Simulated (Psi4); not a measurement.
# [BF4]− (tetrafluoroborate): CCSD/aug-cc-pVDZ

What is the energy change on altering one bond length of [BF4]− (tetrafluoroborate) at CCSD/aug-cc-pVDZ? 

The calculation is run with Psi4 1.11.

## Step 1: The structure to begin with

The species is [BF4]− (5 atoms), meant as a singlet with charge -1. SMILES: `F[B-](F)(F)F`. Geometry: relaxed at PBE0-D4/def2-TZVPD.

Bond lengths: F1–B2 1.406 Å, B2–F3 1.406 Å, B2–F4 1.406 Å, B2–F5 1.406 Å. Angles: F1–B2–F3 109.5°, F1–B2–F4 109.5°, F1–B2–F5 109.5°, F3–B2–F4 109.5°, F3–B2–F5 109.5°, F4–B2–F5 109.5°.

## Step 2: The energy at CCSD/aug-cc-pVDZ

File run.py:

```python
import psi4

psi4.set_memory('1600 MB')
psi4.set_num_threads(1)
psi4.set_output_file('output.dat', False)

mol = psi4.geometry("""
-1 1
F     -0.057100    -0.040200     1.404000
B      0.000000     0.000000     0.000100
F      0.948900    -0.931000    -0.457200
F     -1.262500    -0.319100    -0.529700
F      0.370700     1.290300    -0.417200
symmetry c1
no_reorient
no_com
""")

psi4.set_options(dict(basis='aug-cc-pVDZ', puream=True, e_convergence=1e-09, d_convergence=1e-08, scf_type='pk', num_frozen_docc=5))

result = psi4.energy('ccsd')
print(f'ccsd energy: {result:.10f} Eh')
```

Command:

```sh
$ python run.py
```

output.dat:

```text
[...]
  Running in c1 symmetry.
[...]
  Nuclear repulsion =  179.786669064899513
[...]
  Multiplicity = 1
[...]
  Nalpha       = 21
  Nbeta        = 21
[...]
    Number of basis functions: 115
[...]
   @RHF iter   1:  -422.66303430472459   -1.39981e+00   5.21521e-03 DIIS/ADIIS
[...]
   @RHF iter  10:  -422.78267935232134   -1.53477e-12   1.33747e-09 DIIS
[...]
    Orbital Energies [Eh]
    ---------------------
    Doubly Occupied:
       1A    -26.063010     2A    -26.062956     3A    -26.062953
       4A    -26.062937     5A     -7.529422     6A     -1.407713
       7A     -1.347239     8A     -1.347168     9A     -1.347158
      10A     -0.599393    11A     -0.525750    12A     -0.525725
      13A     -0.525722    14A     -0.443115    15A     -0.443112
      16A     -0.405495    17A     -0.405466    18A     -0.405463
      19A     -0.380631    20A     -0.380630    21A     -0.380605
[...]
  @RHF Final Energy:  -422.78267935232134
   => Energetics <=
    Nuclear Repulsion Energy =            179.7866690648995132
    One-Electron Energy =                -959.8353709051810938
    Two-Electron Energy =                 357.2660224879602993
    Total Energy =                       -422.7826793523213382
[...]
 Multipole Moments:
 ------------------------------------------------------------------------------------
     Multipole            Electronic (a.u.)      Nuclear  (a.u.)        Total (a.u.)
 ------------------------------------------------------------------------------------
 L = 1.  Multiply by 2.5417464519 to convert [e a0] to [Debye]
 Dipole X            :          0.0000234           -0.0000000            0.0000234
 Dipole Y            :         -0.0000468            0.0000000           -0.0000468
 Dipole Z            :          0.0013257           -0.0007559            0.0005698
 Magnitude           :                                                    0.0005722
[...]
      * MP2 total energy                      = -423.699074675854547
[...]
      * CCSD total energy                     = -423.705125613792063
```

Standard output:

```text
ccsd energy: -423.7051256138 Eh
```

Wall time 71 s (1 thread of Intel Xeon Platinum 8375C at 2.90GHz (Ice Lake), shared host); peak memory 1.4 GiB.

## Step 3: The distorted shape, same level

File job.json:

```json
{
  "schema_name": "qcschema_input",
  "schema_version": 1,
  "molecule": {
    "schema_name": "qcschema_molecule",
    "schema_version": 2,
    "symbols": ["F", "B", "F", "F", "F"],
    "geometry": [-0.16185882, -0.11395238, 3.97975566, 0.0, 0.0, 0.00018897, 1.79316112, -1.75933502, -0.86398278, -2.38577923, -0.60301161, -1.00098793, 0.70052147, 2.43831362, -0.78839374],
    "molecular_charge": -1,
    "molecular_multiplicity": 1,
    "fix_symmetry": "c1",
    "fix_com": true,
    "fix_orientation": true
  },
  "driver": "energy",
  "model": {
    "method": "ccsd",
    "basis": "aug-cc-pVDZ"
  },
  "keywords": {
    "puream": true,
    "e_convergence": 1e-09,
    "d_convergence": 1e-08,
    "scf_type": "pk",
    "num_frozen_docc": 5
  }
}
```

Command:

```sh
$ psi4 --qcschema job.json -n 1 --memory 1600MB
```

stdout:

```text
[...]
  Running in c1 symmetry.
[...]
  Nuclear repulsion =  162.495189977687630
[...]
  Multiplicity = 1
[...]
  Nalpha       = 21
  Nbeta        = 21
[...]
    Number of basis functions: 115
[...]
   @RHF iter   1:  -422.53608105690307   -1.71247e+00   5.79188e-03 ADIIS/DIIS
[...]
   @RHF iter  11:  -422.69448707847772   -5.85487e-12   2.95550e-09 DIIS
[...]
    Orbital Energies [Eh]
    ---------------------
    Doubly Occupied:
       1A    -26.126397     2A    -26.126392     3A    -26.126375
       4A    -25.986102     5A     -7.632429     6A     -1.449924
       7A     -1.402991     8A     -1.402980     9A     -1.216868
      10A     -0.638803    11A     -0.565618    12A     -0.565616
      13A     -0.523859    14A     -0.478524    15A     -0.478520
      16A     -0.450094    17A     -0.450090    18A     -0.436587
      19A     -0.315758    20A     -0.315758    21A     -0.313006
[...]
  @RHF Final Energy:  -422.69448707847772
   => Energetics <=
    Nuclear Repulsion Energy =            162.4951899776876303
    One-Electron Energy =                -924.3739754908373243
    Two-Electron Energy =                 339.1842984346720300
    Total Energy =                       -422.6944870784777208
[...]
 Multipole Moments:
 ------------------------------------------------------------------------------------
     Multipole            Electronic (a.u.)      Nuclear  (a.u.)        Total (a.u.)
 ------------------------------------------------------------------------------------
 L = 1.  Multiply by 2.5417464519 to convert [e a0] to [Debye]
 Dipole X            :          0.5561294           -0.4855991            0.0705302
 Dipole Y            :          0.3914545           -0.3418685            0.0495860
 Dipole Z            :        -13.6713981           11.9384657           -1.7329324
 Magnitude           :                                                    1.7350758
[...]
      * MP2 total energy                      = -423.628525677322557
[...]
      * CCSD total energy                     = -423.629995719232227
[...]
```

The result, in JSON:

```text
{
 "driver": "energy",
 "model": {
  "method": "ccsd",
  "basis": "aug-cc-pVDZ"
 },
 "success": true,
 "return_result": -423.6299957192322,
 "properties": {
  "calcinfo_nbasis": 115,
  "calcinfo_nmo": 115,
  "calcinfo_nalpha": 21,
  "calcinfo_nbeta": 21,
  "calcinfo_natom": 5,
  "nuclear_repulsion_energy": 162.49518997768763,
  "return_energy": -423.6299957192322,
  "scf_one_electron_energy": -924.3739754908373,
  "scf_two_electron_energy": 339.18429843467203,
  "scf_dipole_moment": [0.07053021996512565, 0.04958601038316385, -1.7329323907717065],
  "scf_total_energy": -422.6944870784777,
  "scf_iterations": 11,
  "mp2_same_spin_correlation_energy": -0.25970450249922183,
  "mp2_opposite_spin_correlation_energy": -0.6743340963452061,
  "mp2_singles_energy": -7.09798767063363e-27,
  "mp2_doubles_energy": -0.934038598844428,
  "mp2_correlation_energy": -0.934038598844428,
  "mp2_total_energy": -423.62852567732256,
  "ccsd_same_spin_correlation_energy": -0.22869096046955062,
  "ccsd_opposite_spin_correlation_energy": -0.7068176802845314,
  "ccsd_singles_energy": 0.0,
  "ccsd_doubles_energy": -0.935508640754082,
  "ccsd_correlation_energy": -0.9355086407540832,
  "ccsd_total_energy": -423.6299957192322,
  "ccsd_iterations": 18
 }
}
```

It took 78 s on 1 thread of Intel Xeon Platinum 8375C at 2.90GHz (Ice Lake), shared host; peak memory 1.4 GiB.

## Step 4: Outcome

Level: CCSD/aug-cc-pVDZ, 5 core orbitals frozen.

| quantity | value |
| --- | --- |
| first shape: total energy | -423.70513 Eh |
| first shape: HOMO energy (Hartree–Fock orbitals) | -10.36 eV |
| first shape: LUMO energy (Hartree–Fock orbitals) | 4.99 eV |
| first shape: HOMO–LUMO gap (to an unbound level, set by the basis) | 15.35 eV |
| first shape: correlation energy (5 core orbitals frozen) | -922.4 mEh |
| first shape: T1 diagnostic | 0.014 |
| distorted shape: total energy | -423.63000 Eh |
| distorted shape: HOMO energy (Hartree–Fock orbitals) | -8.52 eV |
| distorted shape: LUMO energy (Hartree–Fock orbitals) | 4.90 eV |
| distorted shape: HOMO–LUMO gap (to an unbound level, set by the basis) | 13.41 eV |
| distorted shape: correlation energy (5 core orbitals frozen) | -935.5 mEh |
| distorted shape: T1 diagnostic | 0.017 |
| energy change with the F1–B2 bond stretched from 1.406 to 2.108 Å | 2.044 eV |

What this shows: With the F1–B2 bond stretched from 1.406 to 2.108 Å the energy rises by 2.04 eV (47 kcal/mol). The first shape isn't relaxed at this level, so the change isn't measured from a minimum.
